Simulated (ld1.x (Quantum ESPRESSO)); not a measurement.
# Europium: generating and testing a TM potential

Do these settings give a usable potential? It is generated, then checked for transferability, scattering, ghosts and hardness.

Program: ld1.x (Quantum ESPRESSO) 7.5. Reference atom: LDA (PW92), scalar-relativistic, spherical and spin-unpolarised. All values are calculated.

### Step 1. Starting point

The settings as typed:

```
element                        : europium (Eu, Z = 63)
type                           : norm-conserving Troullier–Martins (Kleinman–Bylander form)
frozen core                    : [Kr] 4d10
valence charge                 : 17
reference configuration        : 4f7 5s2 5p6 5d0 6s1.75 6p0.25
partial waves                  : 5p (bound): rc 2.65 bohr; 5d (bound, empty): rc 3.55 bohr; 4f (bound): rc 1.10 bohr; 5s (bound): rc 1.25 bohr
occupied shells without a wave : 6p, 6s
local potential                : the s channel
core correction                : a·sin(br)/r model core, default radius (core density twice the valence density)
```

The nodes and maxima of the atom's own shells, from an earlier all-electron run, set the scale for the radii.

All-electron outer shells of the reference configuration (LDA (PW92), scalar-relativistic, ld1.x):

```csv
shell,level (eV),outermost node (bohr),outermost maximum (bohr)
4p,-258.10,0.30,0.55
4d,-135.04,0.27,0.57
5s,-45.15,0.67,1.23
5p,-24.23,0.72,1.41
6s,-3.97,1.66,3.51
4f,-3.26,–,0.59
5d,-1.98,0.82,2.16
6p,-1.41,2.02,4.86
```

### Step 2. Generating the potential

Eu.in reads:

```
 &input
   title='Eu', zed=63., rel=1, dft='PW', iswitch=3,
   config='[Xe] 4f7 5d0 6s1.75 6p0.25',
   nld=4, rlderiv=3.85, eminld=-5.0, emaxld=5.0, deld=0.02
 /
 &inputp
   pseudotype=2, tm=.true., lloc=0,
   nlcc=.true.,
   file_pseudopw='Eu.UPF', file_wfcaegen='ae.wfc', file_wfcncgen='nc.wfc', file_beta='beta', file_chi='chi'
 /
4
5P  2  1   6.00   0.00  2.65  2.65  0.0
5D  3  2   0.00   0.00  3.55  3.55  0.0
4F  4  3   7.00   0.00  1.10  1.10  0.0
5S  1  0   2.00   0.00  1.25  1.25  0.0
 &test
   configts(1)='4f7 5s2 5p6 5d0 6s1.75 6p0.25'
 /
```

Started as:

```bash
$ ld1.x < Eu.in > Eu.out
```

Output in Eu.out (without the banner and most projector matrices):

```text
     Program LD1 v.7.5
     --------------------------- All-electron run ----------------------------

     Eu
     scalar relativistic calculation

     atomic number is 63.00
     dft =PW   lsd =0 sic =0 latt =0  beta=0.20 tr2=1.0E-14
     Exchange-correlation= PW
                           (   1   4   0   0   0   0   0)
     mesh =1261 r(mesh) = 100.16965 a.u. xmin = -7.00 dx = 0.01250
     1 Ry =  13.60569312 eV, c = 137.03599908

     n l     nl                  e(Ry)          e(Ha)          e(eV)
     1 0     1S 1( 2.00)     -3551.8556     -1775.9278    -48325.4567
     2 0     2S 1( 2.00)      -583.3598      -291.6799     -7937.0144
     2 1     2P 1( 6.00)      -519.9798      -259.9899     -7074.6853
     3 0     3S 1( 2.00)      -128.3502       -64.1751     -1746.2937
     3 1     3P 1( 6.00)      -108.6264       -54.3132     -1477.9375
     4 0     4S 1( 2.00)       -25.4621       -12.7310      -346.4288
     4 1     4P 1( 6.00)       -18.9699        -9.4850      -258.0993
     3 2     3D 1(10.00)       -82.1995       -41.0998     -1118.3814
     5 0     5S 1( 2.00)        -3.3185        -1.6593       -45.1509
     5 1     5P 1( 6.00)        -1.7807        -0.8903       -24.2276
     4 2     4D 1(10.00)        -9.9252        -4.9626      -135.0388
     4 3     4F 1( 7.00)        -0.2398        -0.1199        -3.2631
     5 2     5D 1( 0.00)        -0.1454        -0.0727        -1.9783
     6 0     6S 1( 1.75)        -0.2918        -0.1459        -3.9706
     6 1     6P 1( 0.25)        -0.1040        -0.0520        -1.4156

     final scf error:  5.1E-15 reached in  32 iterations

     Etot =  -21673.314530 Ry,  -10836.657265 Ha, -294880.466448 eV

     Ekin =   23215.495257 Ry,   11607.747628 Ha,  315862.904160 eV
     Encl =  -52842.020269 Ry,  -26421.010135 Ha, -718952.311782 eV
     Eh   =    8422.378267 Ry,    4211.189133 Ha,  114592.294062 eV
     Exc  =    -469.167784 Ry,    -234.583892 Ha,   -6383.352887 eV

     normalization and overlap integrals

     s(1S/1S) =  1.000000  <r> =   0.0223  <r2> =    0.0007  r(max) =   0.0142
     s(2S/2S) =  1.000000  <r> =   0.0952  <r2> =    0.0107  r(max) =   0.0806
     s(2P/2P) =  1.000000  <r> =   0.0839  <r2> =    0.0086  r(max) =   0.0652
     s(3S/3S) =  1.000000  <r> =   0.2498  <r2> =    0.0713  r(max) =   0.2304
     s(3P/3P) =  1.000000  <r> =   0.2482  <r2> =    0.0714  r(max) =   0.2247
     s(4S/4S) =  1.000000  <r> =   0.5663  <r2> =    0.3621  r(max) =   0.5256
     s(4P/4P) =  1.000000  <r> =   0.5997  <r2> =    0.4093  r(max) =   0.5526
     s(3D/3D) =  1.000000  <r> =   0.2260  <r2> =    0.0601  r(max) =   0.1839
     s(5S/5S) =  1.000000  <r> =   1.3796  <r2> =    2.1444  r(max) =   1.2298
     s(5P/5P) =  1.000000  <r> =   1.6312  <r2> =    3.0334  r(max) =   1.4111
     s(4D/4D) =  1.000000  <r> =   0.6545  <r2> =    0.4975  r(max) =   0.5737
     s(4F/4F) =  1.000000  <r> =   0.9752  <r2> =    1.3366  r(max) =   0.5882
     s(5D/5D) =  1.000000  <r> =   3.2500  <r2> =   13.2840  r(max) =   2.1584
     s(6S/6S) =  1.000000  <r> =   4.1830  <r2> =   19.9148  r(max) =   3.5144
     s(6P/6P) =  1.000000  <r> =   5.9034  <r2> =   40.0868  r(max) =   4.8640

     ------------------------ End of All-electron run ------------------------

     --------------------- Generating NC pseudopotential ---------------------

      Generating local pot.: lloc=0, matching radius rcloc =   1.2500

      Computing core charge for nlcc:

       r > 0.87 : true rho core
       r < 0.87 : rho core = a sin(br)/r    a=  34.80  b=   3.06

      Integrated core pseudo-charge :  15.00

      Wfc   5P  rcut= 2.669  Using Troullier-Martins method

      Wfc   5D  rcut= 3.514  Using Troullier-Martins method

      Wfc   4F  rcut= 1.113  Using Troullier-Martins method

     ------------------- End of pseudopotential generation -------------------

     [... the all-electron block is printed once more ...]


     Computing logarithmic derivative in   3.85988
     Computing logarithmic derivative in   3.85988
     Computing the partial wave expansion
       no projector for channel:   0
     R is outside the sphere for l=    1 j= 0.00
     R is outside the sphere for l=    2 j= 0.00
     R is outside the sphere for l=    3 j= 0.00

     ---------------------- Testing the pseudopotential ----------------------

     Eu
     scalar relativistic calculation

     atomic number is 63.00   valence charge is 17.00
     dft =PW   lsd =0 sic =0 latt =0  beta=0.20 tr2=1.0E-14
     mesh =1261 r(mesh) = 100.16965 xmin = -7.00 dx = 0.01250

     n l     nl             e AE (Ry)        e PS (Ry)    De AE-PS (Ry)
     4 3     4F   1( 7.00)       -0.23983       -0.23978       -0.00005
     1 0     5S   1( 2.00)       -3.31853       -3.31857        0.00004
     2 1     5P   1( 6.00)       -1.78070       -1.78070        0.00000
     3 2     5D   1( 0.00)       -0.14540       -0.14540        0.00000
     2 0     6S   1( 1.75)       -0.29183       -0.29460        0.00277
     3 1     6P   1( 0.25)       -0.10404       -0.10561        0.00157

     eps = 1.3E-15  iter = 17

     Etot =  -21673.314530 Ry,  -10836.657265 Ha, -294880.466448 eV
     Etotps =  -222.794256 Ry,    -111.397128 Ha,   -3031.270280 eV

     Ekin =     217.194598 Ry,     108.597299 Ha,    2955.083048 eV
     Encl =    -359.805111 Ry,    -179.902556 Ha,   -4895.397926 eV
     Ehrt =     176.072077 Ry,      88.036039 Ha,    2395.582650 eV
     Ecxc =     -60.736140 Ry,     -30.368070 Ha,    -826.357280 eV
     (Ecc =     -30.851797 Ry,     -15.425899 Ha,    -419.760083 eV)
     Epseu=    -195.519680 Ry,     -97.759840 Ha,   -2660.180772 eV

     ---------------------- End of pseudopotential test ----------------------
```

It took 3.3 s on 1 thread of Neoverse-V1, shared host. (Generation and the later configuration tests together.)

All-electron and pseudo partial waves u(r) = r·R(r), from the program's wave files:

```csv
r (bohr),5s AE,5s PS,5p AE,5p PS
0.178,0.3627,0.0563,0.3063,0.0354
0.355,-0.3581,0.1357,-0.2762,0.1349
0.533,-0.4355,0.2680,-0.4177,0.2825
0.710,0.1395,0.4753,-0.0238,0.4514
0.888,0.6643,0.7354,0.4185,0.6153
1.065,0.9391,0.9428,0.7186,0.7466
1.243,1.0069,1.0069,0.8675,0.8296
1.420,0.9485,0.9485,0.9022,0.8572
1.598,0.8298,0.8298,0.8655,0.8348
1.775,0.6937,0.6937,0.7904,0.7749
1.953,0.5615,0.5615,0.6980,0.6923
2.130,0.4451,0.4451,0.6030,0.6015
2.308,0.3467,0.3467,0.5119,0.5117
2.485,0.2672,0.2672,0.4297,0.4297
2.662,0.2041,0.2041,0.3573,0.3573
2.840,0.1545,0.1545,0.2948,0.2948
3.018,0.1163,0.1163,0.2418,0.2418
3.195,0.0873,0.0873,0.1977,0.1977
3.373,0.0652,0.0652,0.1609,0.1609
3.550,0.0486,0.0486,0.1307,0.1307
3.728,0.0361,0.0361,0.1058,0.1058
3.905,0.0268,0.0268,0.0855,0.0855
4.083,0.0198,0.0198,0.0689,0.0689
4.260,0.0146,0.0146,0.0556,0.0556
4.438,0.0108,0.0108,0.0446,0.0446
4.615,0.0079,0.0079,0.0359,0.0359
```

[end of part 1 of 2]
